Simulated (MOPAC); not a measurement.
# PM7 run of [PtF6]2− (hexafluoroplatinum(2-))

Aim: the adiabatic ionisation energy of [PtF6]2− (hexafluoroplatinum(2-)) at PM7, from 2 runs. 

The calculation is run with MOPAC 23.2.5.

### Step 1. Starting point

[PtF6]2−: 7 atoms, total charge -2, spin state singlet. SMILES: `[F][Pt-2]([F])([F])([F])([F])[F]`. All atoms were displaced at random from a relaxed shape. The run starts from this shape.

Bond lengths: F1–Pt2 1.964 Å, Pt2–F3 2.005 Å, Pt2–F4 1.976 Å, Pt2–F5 1.990 Å, Pt2–F6 1.988 Å, Pt2–F7 1.956 Å. Some angles: F1–Pt2–F3 90.3°, F1–Pt2–F4 89.5°, F1–Pt2–F5 178.8°, F1–Pt2–F6 90.3°, F1–Pt2–F7 90.5°, F3–Pt2–F4 88.9°, F3–Pt2–F5 88.8°, F3–Pt2–F6 89.8°, F3–Pt2–F7 178.9°, F4–Pt2–F5 89.8°.

### Step 2. A geometry optimisation at PM7

mol.mop

```
PM7 GRADIENTS GNORM=0.01 MULLIK DISP CYCLES=300 CHARGE=-2 EF AUX(PRECISION=6) T=10M THREADS=1
F6Pt optimise
[F][Pt-2]([F])([F])([F])([F])[F]
F     -0.688001 1    -1.440329 1     1.153103 1
Pt     0.012812 1    -0.007047 1     0.007587 1
F     -1.811122 1     0.820210 1    -0.089672 1
F     -0.432538 1    -1.087195 1    -1.585792 1
F      0.688155 1     1.445290 1    -1.173021 1
F      0.419145 1     1.092635 1     1.613658 1
F      1.795120 1    -0.810208 1     0.066566 1
```

Started as:

```sh
$ mopac mol.mop
```

mol.out:

```text
MOPAC v23.2.5
PM7 CALCULATION RESULTS
[...]
 *  GNORM      - EXIT WHEN GRADIENT NORM DROPS BELOW 0.010
[...]
           Empirical Formula: F6 Pt  =     7 atoms
      MOLECULAR POINT GROUP   :   Ci
[...]
 CYCLE:     1 TIME:   0.008 TIME LEFT: 10.00M  GRAD.:    86.588 HEAT: -300.2193
[...]
 CYCLE:    37 TIME:   0.000 TIME LEFT: 10.00M  GRAD.:     0.021 HEAT: -306.4754
[...]
     SCF FIELD WAS ACHIEVED
[...]
                              SUM =       -306.47537 KCAL/MOL = FINAL HEAT OF FORMATION
          TOTAL ENERGY            =      -3302.89623 EV
          ELECTRONIC ENERGY       =      -9466.26866 EV
          CORE-CORE REPULSION     =       6163.37242 EV
          COSMO AREA              =        129.65 SQUARE ANGSTROMS
          COSMO VOLUME            =        121.54 CUBIC ANGSTROMS
          GRADIENT NORM           =          0.02087          =       0.00789 PER ATOM
          IONIZATION POTENTIAL    =         -0.214960 EV
          HOMO LUMO ENERGIES (EV) =          0.215 10.800
          NO. OF FILLED LEVELS    =         27
          MOLECULAR WEIGHT        =        309.0804         POINT GROUP:  Ci
[...]
                             CARTESIAN COORDINATES
   1    F       -0.675013848    -1.391451774     1.143156419
   2   Pt        0.001292333    -0.000224849     0.000991628
   3    F       -1.754449367     0.780352647    -0.073329394
   4    F       -0.412136820    -1.045322455    -1.559160198
   5    F        0.677550257     1.391012884    -1.141184076
   6    F        0.414783962     1.044951009     1.561178904
   7    F        1.756939479    -0.781000834     0.075315153
           Empirical Formula: F6 Pt  =     7 atoms
      MOLECULAR POINT GROUP   :   Ci
[...]
              NET ATOMIC CHARGES AND DIPOLE CONTRIBUTIONS
  ATOM NO.   TYPE          CHARGE      No. of ELECS.   s-Pop       p-Pop       d-Pop
    1          F          -0.685330        7.6853     1.97192     5.71341
    2         Pt           2.112019        7.8880     0.57960     0.00042     7.30796
    3          F          -0.685340        7.6853     1.97192     5.71342
    4          F          -0.685310        7.6853     1.97192     5.71339
    5          F          -0.685340        7.6853     1.97192     5.71342
    6          F          -0.685359        7.6854     1.97193     5.71343
    7          F          -0.685340        7.6853     1.97192     5.71342
 DIPOLE           X         Y         Z       TOTAL
 POINT-CHG.     0.000    -0.000    -0.000     0.000
 HYBRID         0.000     0.000     0.000     0.000
 SUM            0.000     0.000    -0.000     0.000
[...]
 * JOB ENDED NORMALLY *
[...]
```

It took 0.24 s on 1 thread of Arm Neoverse N1, shared host.

Step by step:

```csv
step,energy from the first frame kept (eV),largest force (eV/Å)
0,0.0000,1.8234
2,-0.2416,1.2327
4,-0.2688,0.5209
6,-0.2712,0.0144
8,-0.2712,0.0070
10,-0.2712,0.0052
12,-0.2713,0.0037
14,-0.2713,0.0023
16,-0.2713,0.0035
18,-0.2713,0.0132
20,-0.2709,0.0494
22,-0.2713,0.0022
24,-0.2711,0.0414
26,-0.2713,0.0062
28,-0.2713,0.0026
30,-0.2713,0.0012
32,-0.2713,0.0009
34,-0.2713,0.0008
36,-0.2713,0.0005
```

After the run. Bond lengths: F1–Pt2 1.923 Å, Pt2–F3 1.923 Å, Pt2–F4 1.923 Å, Pt2–F5 1.923 Å, Pt2–F6 1.923 Å, Pt2–F7 1.923 Å. Some angles: F1–Pt2–F3 89.7°, F1–Pt2–F4 90.7°, F1–Pt2–F5 180.0°, F1–Pt2–F6 89.3°, F1–Pt2–F7 90.3°, F3–Pt2–F4 89.6°, F3–Pt2–F5 90.3°, F3–Pt2–F6 90.4°, F3–Pt2–F7 180.0°, F4–Pt2–F5 89.2°.

### Step 3. Doublet [PtF6]−: a geometry optimisation at PM7

input.mop

```
PM7 GNORM=0.05 CYCLES=300 DISP CHARGE=-1 AUX(PRECISION=6) THREADS=1
F6Pt

F     -0.675014 1    -1.391452 1     1.143156 1
Pt     0.001292 1    -0.000225 1     0.000992 1
F     -1.754449 1     0.780353 1    -0.073329 1
F     -0.412137 1    -1.045322 1    -1.559160 1
F      0.677550 1     1.391013 1    -1.141184 1
F      0.414784 1     1.044951 1     1.561179 1
F      1.756939 1    -0.781001 1     0.075315 1
```

Started as:

```sh
$ mopac input.mop
```

input.out:

```text
MOPAC v23.2.5
PM7 CALCULATION RESULTS
[...]
 *  GNORM      - EXIT WHEN GRADIENT NORM DROPS BELOW 0.050
[...]
           Empirical Formula: F6 Pt  =     7 atoms
      MOLECULAR POINT GROUP   :   Ci
[...]
 CYCLE:     1 TIME:   0.164 TIME LEFT:  2.00D  GRAD.:   113.502 HEAT: -317.8153
[...]
 CYCLE:    41 TIME:   0.008 TIME LEFT:  2.00D  GRAD.:     0.044 HEAT: -332.4195
[...]
     SCF FIELD WAS ACHIEVED
[...]
                              SUM =       -332.41948 KCAL/MOL = FINAL HEAT OF FORMATION
          TOTAL ENERGY            =      -3304.02182 EV
          ELECTRONIC ENERGY       =      -9688.04119 EV
          CORE-CORE REPULSION     =       6384.01937 EV
          COSMO AREA              =        124.25 SQUARE ANGSTROMS
          COSMO VOLUME            =        114.98 CUBIC ANGSTROMS
          GRADIENT NORM           =          0.04448          =       0.01681 PER ATOM
          IONIZATION POTENTIAL    =          6.086894 EV
          ALPHA SOMO LUMO (EV)    =         -6.087  4.450
          BETA  SOMO LUMO (EV)    =         -6.271  1.824
          NO. OF ALPHA ELECTRONS  =         27
          NO. OF BETA  ELECTRONS  =         26
          MOLECULAR WEIGHT        =        309.0804         POINT GROUP:  S6
[...]
                             CARTESIAN COORDINATES
   1    F       -0.461381680    -1.311987176     1.225129746
   2   Pt        0.001299121    -0.000229594     0.000989267
   3    F       -1.650996847     0.779768973    -0.305368479
   4    F       -0.476284898    -0.826956136    -1.586799181
   5    F        0.463926387     1.311590251    -1.223103753
   6    F        0.478923035     0.826716010     1.588742771
   7    F        1.653464182    -0.780575203     0.307384653
           Empirical Formula: F6 Pt  =     7 atoms
      MOLECULAR POINT GROUP   :   S6
[...]
              NET ATOMIC CHARGES AND DIPOLE CONTRIBUTIONS
  ATOM NO.   TYPE          CHARGE      No. of ELECS.   s-Pop       p-Pop       d-Pop
    1          F          -0.618329        7.6183     1.96687     5.65146
    2         Pt           2.709208        7.2908     0.53246     0.00044     6.75790
    3          F          -0.618066        7.6181     1.96685     5.65122
    4          F          -0.618176        7.6182     1.96686     5.65132
    5          F          -0.618340        7.6183     1.96687     5.65147
    6          F          -0.618206        7.6182     1.96686     5.65134
    7          F          -0.618090        7.6181     1.96685     5.65124
 DIPOLE           X         Y         Z       TOTAL
 POINT-CHG.     0.000     0.000    -0.000     0.000
 HYBRID         0.000     0.000     0.000     0.000
 SUM            0.000     0.000    -0.000     0.000
[...]
                    (S**2)  =    0.753961
[...]
 * JOB ENDED NORMALLY *
[...]
```

It took 0.5 s on 1 thread of Arm Neoverse N1, shared host.

Step by step:

```
step  energy from the first frame kept (eV)  largest force (eV/Å)
   0                                 0.0000                2.3460
   2                                -0.4302                0.4441
   4                                -0.5235                0.6510
   6                                -0.5998                1.7448
   8                                -0.6207                0.4704
  10                                -0.6258                0.0922
  12                                -0.6264                0.0299
  14                                -0.6279                0.1537
  16                                -0.6315                0.2030
  18                                -0.6325                0.0516
  20                                -0.6328                0.1224
  22                                -0.6331                0.0323
  24                                -0.6331                0.0099
  26                                -0.6332                0.0291
  28                                -0.6333                0.0088
  30                                -0.6333                0.0044
  32                                -0.6333                0.0030
  34                                -0.6333                0.0026
  36                                -0.6333                0.0100
  38                                -0.6333                0.0014
  40                                -0.6333                0.0011
```

After the run. Bond lengths: F1–Pt2 1.853 Å, Pt2–F3 1.853 Å, Pt2–F4 1.853 Å, Pt2–F5 1.853 Å, Pt2–F6 1.853 Å, Pt2–F7 1.853 Å. Some angles: F1–Pt2–F3 100.6°, F1–Pt2–F4 100.7°, F1–Pt2–F5 180.0°, F1–Pt2–F6 79.3°, F1–Pt2–F7 79.4°, F3–Pt2–F4 79.4°, F3–Pt2–F5 79.4°, F3–Pt2–F6 100.6°, F3–Pt2–F7 180.0°, F4–Pt2–F5 79.3°.

### Step 4. Results

Level: PM7.

```
                                                              quantity            value
                                   run 1, PM7: total energy at the end    -121.37920 Eh
                                               run 1, PM7: HOMO energy          0.21 eV
                                               run 1, PM7: LUMO energy         10.80 eV
                                             run 1, PM7: HOMO–LUMO gap         10.59 eV
                                         run 1, PM7: dispersion energy     -1.74 kJ/mol
                                         run 1, PM7: heat of formation  -306.5 kcal/mol
                              doublet [PtF6]−: total energy at the end    -121.42056 Eh
                           doublet [PtF6]−: HOMO energy (over α and β)         -6.09 eV
                           doublet [PtF6]−: LUMO energy (over α and β)          1.82 eV
                                    doublet [PtF6]−: dispersion energy     -1.68 kJ/mol
                                    doublet [PtF6]−: heat of formation  -332.4 kcal/mol
                                                 doublet [PtF6]−: ⟨S²⟩            0.754
adiabatic ionisation energy (to the doublet anion, no zero-point term)        -1.125 eV
```

In words: The adiabatic ionisation energy (to the doublet anion, no zero-point term) is −1.13 eV (−26 kcal/mol). The optimisation (run 1, PM7) took 36 steps and changed the energy by -0.271 eV. The HOMO (run 1, PM7) lies at positive energy, 0.21 eV: the electron is unbound at this level or held by a compact basis; values depend on the basis. The optimisation (doublet [PtF6]−) took 40 steps and changed the energy by -0.633 eV.
